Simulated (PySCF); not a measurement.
# C₅H₄N₂O₂: runs on many settings, part 2 of 2

PySCF 2.14.0. Atoms count from 0. The steps go on from the part before.

**4. Shielding tensors: PBE0/ANO-RCC-VDZP**

The job: settings as JSON, then the geometry in Å.

```
{"job": {"kind": "nmr", "xc": "PBE0", "basis": "ANO-RCC-VDZP", "pop": false}, "charge": 0, "multiplicity": 1}
O      2.514894    -1.522654     0.419032
C      2.029321    -0.475636     0.088241
O      2.749254     0.579658    -0.287982
C      0.554708    -0.197788     0.046777
N      0.165445     1.005700    -0.349188
C     -1.134762     1.234222    -0.380284
C     -2.062280     0.265702    -0.018948
C     -1.542293    -0.960004     0.377943
N     -0.242939    -1.190911     0.411863
H      3.696513     0.368443    -0.252279
H     -1.433151     2.222753    -0.704822
H     -3.122557     0.455068    -0.045903
H     -2.176540    -1.784067     0.677824
```

Method: GIAO PBE0/ANO-RCC-VDZP NMR shielding, non-relativistic, gas phase.

Log:

```text
coarse grid: 12208 points
cycle   1  E = -452.3564145162  dE =  2.002e+00  |g| = 9.342e-01  |ddm| = 5.555e+00
cycle   2  E = -451.9546101682  dE =  4.018e-01  |g| = 1.728e+00  |ddm| = 2.139e+00
cycle   3  E = -452.5183452030  dE = -5.637e-01  |g| = 2.941e-01  |ddm| = 1.516e+00
cycle   4  E = -452.5340754810  dE = -1.573e-02  |g| = 9.854e-02  |ddm| = 3.228e-01
cycle   5  E = -452.5358903672  dE = -1.815e-03  |g| = 2.238e-02  |ddm| = 8.827e-02
cycle   6  E = -452.5359821848  dE = -9.182e-05  |g| = 1.079e-02  |ddm| = 2.926e-02
cycle   7  E = -452.5360084645  dE = -2.628e-05  |g| = 2.676e-03  |ddm| = 1.252e-02
cycle   8  E = -452.5360100246  dE = -1.560e-06  |g| = 7.608e-04  |ddm| = 2.930e-03
final grid: 121928 points
cycle   9  E = -452.5249048226  dE = -3.073e-05  |g| = 9.808e-03  |ddm| = 3.814e-02
cycle  10  E = -452.5248734662  dE =  3.136e-05  |g| = 1.611e-02  |ddm| = 2.109e-02
cycle  11  E = -452.5249238782  dE = -5.041e-05  |g| = 2.657e-03  |ddm| = 1.385e-02
cycle  12  E = -452.5249253283  dE = -1.450e-06  |g| = 4.610e-04  |ddm| = 2.472e-03
cycle  13  E = -452.5249253690  dE = -4.066e-08  |g| = 1.319e-04  |ddm| = 4.866e-04
cycle  14  E = -452.5249253724  dE = -3.479e-09  |g| = 5.217e-05  |ddm| = 1.528e-04
cycle  15  E = -452.5249253730  dE = -5.305e-10  |g| = 2.187e-05  |ddm| = 7.002e-05
converged SCF energy = -452.5249253730

GIAO shielding tensors (ppm)
atom      isotropic    diamagn.    paramagn.     s11        s22        s33       span
  0 O      -78.846     397.930    -476.776   -318.272   -230.907    312.642    630.914
  1 C       26.022     249.178    -223.156    -73.255     73.381     77.939    151.194
  2 O      139.426     374.206    -234.780     -5.183    177.311    246.149    251.332
  3 C       31.356     256.458    -225.102    -71.974     40.558    125.483    197.457
  4 N      -63.858     325.793    -389.651   -343.340   -147.922    299.688    643.028
  5 C       30.888     250.535    -219.647    -81.440     17.546    156.558    237.998
  6 C       66.224     253.204    -186.980    -45.717     60.248    184.142    229.859
  7 C       30.198     250.654    -220.456    -81.939     16.070    156.463    238.402
  8 N      -68.326     326.311    -394.637   -358.762   -151.148    304.932    663.694
  9 H       24.349      31.494      -7.145     19.804     20.927     32.316     12.512
 10 H       22.425      31.359      -8.933     18.853     21.937     26.486      7.633
 11 H       24.101      31.157      -7.055     22.454     22.502     27.348      4.893
 12 H       22.324      31.228      -8.905     18.775     21.774     26.423      7.648
```

Run time: 30 s. Hardware: 1 thread of Arm Neoverse V1, shared host.

This run: δ C1 164.4, C5 159.8, C3 159.0, C6 124.2, H10 9.39, H11 7.66 ppm (means over like atoms).

**5. Ultraviolet spectrum: PBE0/pcX-1**

The job, as its differences from that of step 4:

```diff
@@ -1,2 +1,2 @@
-{"job": {"kind": "nmr", "xc": "PBE0", "basis": "ANO-RCC-VDZP", "pop": false}, "charge": 0, "multiplicity": 1}
+{"job": {"kind": "uv", "xc": "PBE0", "basis": "pcX-1", "nstates": 6, "ntriplets": 0, "tda": false, "scf": {"aux": "sto-3g", "max_cycle": 63}}, "charge": 0, "multiplicity": 1}
 O      2.514894    -1.522654     0.419032
```

Level: PBE0/pcX-1.

Log:

```text
KeyError: 'Element h (Z=1) not found in basis pcX-1 version 1'
```

It took 0.02 s on 1 thread of Arm Neoverse V1, shared host.

Diagnosis: The basis pcX-1 has no functions for an element of the molecule, so the input was refused before any integral. Cure: choose a basis that covers all elements.

**6. J couplings: HSE06/pcSseg-0**

The job, as its differences from that of step 5:

```diff
@@ -1,2 +1,2 @@
-{"job": {"kind": "uv", "xc": "PBE0", "basis": "pcX-1", "nstates": 6, "ntriplets": 0, "tda": false, "scf": {"aux": "sto-3g", "max_cycle": 63}}, "charge": 0, "multiplicity": 1}
+{"job": {"kind": "j", "xc": "HSE06", "basis": "pcSseg-0", "grid": 4}, "charge": 0, "multiplicity": 1}
 O      2.514894    -1.522654     0.419032
```

Level: HSE06/pcSseg-0 indirect spin-spin coupling, non-relativistic, gas phase.

Log:

```text
coarse grid: 12208 points
cycle   1  E = -451.2428414863  dE =  1.978e+00  |g| = 9.194e-01  |ddm| = 4.400e+00
cycle   2  E = -450.7420533691  dE =  5.008e-01  |g| = 1.854e+00  |ddm| = 3.462e+00
cycle   3  E = -451.3919328983  dE = -6.499e-01  |g| = 3.888e-01  |ddm| = 2.390e+00
cycle   4  E = -451.4198862223  dE = -2.795e-02  |g| = 9.072e-02  |ddm| = 4.462e-01
cycle   5  E = -451.4212422656  dE = -1.356e-03  |g| = 2.930e-02  |ddm| = 1.035e-01
cycle   6  E = -451.4214178884  dE = -1.756e-04  |g| = 1.086e-02  |ddm| = 4.264e-02
cycle   7  E = -451.4214458915  dE = -2.800e-05  |g| = 3.057e-03  |ddm| = 1.506e-02
cycle   8  E = -451.4214478515  dE = -1.960e-06  |g| = 9.021e-04  |ddm| = 4.377e-03
final grid: 318144 points
cycle   9  E = -451.3496026455  dE = -3.771e-05  |g| = 2.750e-03  |ddm| = 2.844e-02
cycle  10  E = -451.3496012569  dE =  1.389e-06  |g| = 3.909e-03  |ddm| = 6.342e-03
cycle  11  E = -451.3496042247  dE = -2.968e-06  |g| = 5.294e-04  |ddm| = 4.007e-03
cycle  12  E = -451.3496042925  dE = -6.783e-08  |g| = 2.270e-04  |ddm| = 9.177e-04
cycle  13  E = -451.3496042957  dE = -3.147e-09  |g| = 1.110e-04  |ddm| = 3.605e-04
cycle  14  E = -451.3496042985  dE = -2.861e-09  |g| = 1.909e-05  |ddm| = 1.368e-04
cycle  15  E = -451.3496042986  dE = -6.844e-11  |g| = 9.243e-06  |ddm| = 2.882e-05
converged SCF energy = -451.3496042986

Indirect spin-spin couplings (Hz)
  i      j    bonds     total        FC       PSO       DSO        SD
  0 O    9 H    3      3.222     0.123     3.095     0.004         -
  0 O   11 H    6      0.492     0.302     0.042     0.148         -
  1 C    9 H    2     -3.629    -1.730    -1.522    -0.377         -
  1 C   10 H    4     -1.015    -0.881     0.118    -0.252         -
  1 C   11 H    5      1.641     1.803     0.109    -0.271         -
  1 C   12 H    4     -1.042    -0.895     0.103    -0.249         -
  2 O    9 H    1    -69.115   -59.344    -9.132    -0.639         -
  3 C    9 H    3     10.578    11.009     0.164    -0.595         -
  3 C   10 H    3     11.668    12.155     0.017    -0.504         -
  3 C   11 H    4     -2.843    -2.760     0.320    -0.403         -
  3 C   12 H    3     11.775    12.263     0.018    -0.505         -
  4 N    9 H    4     -0.324    -0.426    -0.096     0.198         -
  4 N   10 H    2     -9.772   -11.167     1.307     0.088         -
  4 N   11 H    3     -1.704    -1.834    -0.076     0.206         -
  4 N   12 H    4      1.120     1.014    -0.085     0.191         -
  5 C    9 H    5     -0.182     0.098     0.142    -0.421         -
  5 C   10 H    1    202.054   201.084    -0.083     1.052         -
  5 C   11 H    2     -4.139    -2.646    -1.200    -0.292         -
  5 C   12 H    3      5.943     6.349     0.085    -0.492         -
  6 C    9 H    6     -0.368    -0.092     0.072    -0.348         -
  6 C   10 H    2      2.585     3.805    -0.899    -0.322         -
  6 C   11 H    1    186.251   185.130     0.165     0.956         -
  6 C   12 H    2      2.623     3.838    -0.892    -0.323         -
  7 C    9 H    5      0.700     0.969     0.113    -0.382         -
  7 C   10 H    3      5.972     6.378     0.086    -0.492         -
  7 C   11 H    2     -4.029    -2.543    -1.192    -0.295         -
  7 C   12 H    1    202.474   201.497    -0.073     1.049         -
  8 N    9 H    4     -1.269    -1.402    -0.046     0.179         -
  8 N   10 H    4      1.139     1.032    -0.085     0.192         -
  8 N   11 H    3     -1.735    -1.865    -0.078     0.207         -
  8 N   12 H    2     -9.771   -11.161     1.299     0.091         -
  9 H   10 H    6     -0.840     0.013     0.451    -1.304         -
  9 H   11 H    7     -0.774     0.022     0.453    -1.248         -
  9 H   12 H    6     -0.833    -0.014     0.476    -1.295         -
 10 H   11 H    3      3.574     3.988     0.076    -0.490         -
 10 H   12 H    4      0.318     1.471     0.757    -1.910         -
 11 H   12 H    3      3.547     3.966     0.083    -0.502         -
```

Wall time 20 s (1 thread of Arm Neoverse V1, shared host).

This basis has no tight s functions, so the Fermi-contact terms are rough.

In short: J(C5,H10) 202.3 Hz, J(C6,H11) 186.3 Hz, J(O2,H9) -69.1 Hz (means over like pairs).

**7. Side by side: NMR shifts**

Isotropic shieldings (ppm) of some atoms, chosen among heavy atoms and hydrogens apart, means over like atoms, with basis size and wall time:

| run | C1 | C5 | H11 | H9 | O0 | O2 | N4 | functions | time |
| --- | --- | --- | --- | --- | --- | --- | --- | --- | --- |
| PBE0/6-31G-J | 23.0 | 32.0 | 25.33 | 26.74 | -133.0 | 112.7 | -83.6 | 124 | 15 s |
| PBE0/ANO-RCC-VDZP | 26.0 | 30.5 | 24.10 | 24.35 | -78.8 | 139.4 | -66.1 | 146 | 30 s |

**8. Run by run: spin-spin couplings**

Couplings (Hz), each a mean over the pairs like the one named, with basis size and wall time:

| run | C5–H10 | C6–H11 | O2–H9 | C3–H10 | C3–H9 | N4–H10 | C5–H12 | functions | time |
| --- | --- | --- | --- | --- | --- | --- | --- | --- | --- |
| PBE0/pcSseg-1 | 176.0 | 161.9 | -82.1 | 9.9 | 7.9 | -8.1 | 4.7 | 173 | 31 s |
| HSE06/pcSseg-0 | 202.3 | 186.3 | -69.1 | 11.7 | 10.6 | -9.8 | 6.0 | 89 | 20 s |

**9. Summary of results**

This closing draws on all 2 parts.

```
                                                              quantity                                                                value
                                 ¹⁷O shifts against H2O (PBE0/6-31G-J)                                                     444.1, 198.4 ppm
¹⁵N shifts against NH3 (PBE0/6-31G-J, means over atoms taken as alike)                                                            338.3 ppm
 shieldings of C, H (PBE0/6-31G-J, a mean where the table joins atoms)  C1 23.0, C3 30.1, C5 32.0, C6 65.7, H10 23.5, H11 25.3, H9 26.7 ppm
                         largest coupling of the table (PBE0/pcSseg-1)                      ¹J(C,H) C5–H10, 176.0 Hz (mean over like pairs)
                                          range of the shielding of O0                                                  -133.0 to -78.8 ppm
                              range of J(C5,H10), mean over like pairs                                                    176.0 to 202.3 Hz
                                         property runs in this session                      5, of which 1 failed and 0 gave unsound results
```

**Reading.** Single values in the summary come from the first sound run of each kind (PBE0/6-31G-J; PBE0/pcSseg-1), which need not be the best level. NICS(1)zz of -26 ppm above the planar ring from C3 marks a diatropic (aromatic) ring current. Of the pairs tabulated at PBE0/pcSseg-1, C5–H10 (mean over like pairs) couples most strongly (176.0 Hz; Fermi contact 175.3 Hz). Couplings across rotatable bonds belong to this one conformer; where others are populated, the observed values are averages. The acid proton is that of the lone molecule; in solution hydrogen bonds move it to about 10 to 13 ppm. Across the 2 runs the shielding of O0 moves most, between -133.0 (PBE0/6-31G-J) and -78.8 ppm (PBE0/ANO-RCC-VDZP). The coupling C5–H10, as a mean over pairs of its kind, runs from 176.0 Hz (PBE0/pcSseg-1) to 202.3 Hz (HSE06/pcSseg-0). Couplings from bases without tight functions are rough.
